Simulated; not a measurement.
# Cs2P3: a trial structure relaxed

Where does Cs2P3 go from the start given, Th3Ga2 type (P4/mbm, No. 127)?

Program: an electronic-structure code. Level of theory: DFT PBE, scalar-relativistic, plane waves, PAW. These are calculated values, not measurements.

**1. Starting point**

Symmetry: P4/mbm, No. 127, tetragonal system. Conventional cell: a = 8.846 Å, b = 8.846 Å, c = 4.671 Å, α = 90.00°, β = 90.00°, γ = 90.00°. Cs (site symmetry m2m) is surrounded by 1 Cs at 2.93 Å and 8 P at 3.48 to 3.54 Å. P (site symmetry 4/m) has 4 Cs at 3.54 Å as nearest neighbours. Around P (site symmetry m2m) lie 6 Cs at 3.48 to 3.54 Å.

Coordinates:

```cif
data_structure
_symmetry_space_group_name_H-M 'P 1'
_symmetry_Int_Tables_number 1
_cell_length_a 8.8463
_cell_length_b 8.8463
_cell_length_c 4.6708
_cell_angle_alpha 90.000
_cell_angle_beta 90.000
_cell_angle_gamma 90.000
_cell_volume 365.52
loop_
_atom_site_label
_atom_site_type_symbol
_atom_site_fract_x
_atom_site_fract_y
_atom_site_fract_z
_atom_site_occupancy
Cs1 Cs 0.38270 0.88270 0.00000 1
Cs2 Cs 0.11730 0.38270 0.00000 1
Cs3 Cs 0.61730 0.11730 0.00000 1
Cs4 Cs 0.88270 0.61730 0.00000 1
P1 P 0.00000 0.00000 0.00000 1
P2 P 0.50000 0.50000 0.00000 1
P3 P 0.17680 0.67680 0.50000 1
P4 P 0.32320 0.17680 0.50000 1
P5 P 0.82320 0.32320 0.50000 1
P6 P 0.67680 0.82320 0.50000 1
```

This is candidate A: Th3Ga2 type (P4/mbm, No. 127).

**2. Probe: one point at the start (candidate A)**

The input, input.yaml:

```yaml
crystal:
  lattice:
    - [8.8462581754, 0.0, 0.0]
    - [0.0, 8.8462581754, 0.0]
    - [0.0, 0.0, 4.6708243166]
  atoms:
    - { symbol: Cs, position: [0.3827, 0.8827, 0.0] }
    - { symbol: Cs, position: [0.1173, 0.3827, 0.0] }
    - { symbol: Cs, position: [0.6173, 0.1173, 0.0] }
    - { symbol: Cs, position: [0.8827, 0.6173, 0.0] }
    - { symbol: P, position: [0.0, 0.0, 0.0] }
    - { symbol: P, position: [0.5, 0.5, 0.0] }
    - { symbol: P, position: [0.1768, 0.6768, 0.5] }
    - { symbol: P, position: [0.3232, 0.1768, 0.5] }
    - { symbol: P, position: [0.8232, 0.3232, 0.5] }
    - { symbol: P, position: [0.6768, 0.8232, 0.5] }
basis:
  ecutwfc: 420
kpoints:
  mp_grid: { grid: [2, 2, 4] }
hamiltonian:
  xc: pbe
scf:
  occupations: { method: gaussian, width: 0.1 }
  lower_state_search: "off"
output:
  forces: true
  stress: true
  eigenvalues: true
```

Command:

```sh
> dft run input.yaml --threads 1 --pin off --max-ram 2560MiB --backend cpu --events-out ev --progress --plain --runs-dir out
```

Output, cut to the lines that bear on the results:

```text
[...]
SCF converged after 9 iterations
Free energy (F): -27203.494530 eV
[...]
E sigma→0 (E₀):  -27203.435004 eV
Entropy (-TS):   -0.119053 eV (-11.905 meV/atom)
Fermi energy:    3.675790 eV
[...]
--- Forces (eV/Å), atoms counted from 1 ---
  atom   1  Cs    -1.88118282    -1.88118282     0.00000000
  atom   2  Cs     1.88118282    -1.88118282     0.00000000
  atom   3  Cs     1.88118282     1.88118282     0.00000000
  atom   4  Cs    -1.88118282     1.88118282     0.00000000
  atom   5  P     -0.00000000     0.00000000     0.00000000
  atom   6  P     -0.00000000    -0.00000000     0.00000000
  atom   7  P      0.12358810     0.12358810     0.00000000
  atom   8  P     -0.12358810     0.12358810     0.00000000
[...]
--- Stress (GPa, compression-positive) ---
        2.066915       0.000000       0.000000
        0.000000       2.066915       0.000000
        0.000000       0.000000      -1.242974
  P = ⅓ Tr σ = 0.9636 GPa (9.636 kbar)
--- Band table (eV; the first three rows and the last of 9) ---
[...]
```

Run time: 14 s. Hardware: 1 thread of Arm Neoverse V1, shared host; peak memory 0.54 GiB.

From the probe: pressure 1.0 GPa, largest force 2.66 eV/Å, gap on this mesh none (metal). With stress or forces this large, a rough relaxation on a coarse mesh goes ahead of the careful one.

[end of part 1 of 3]
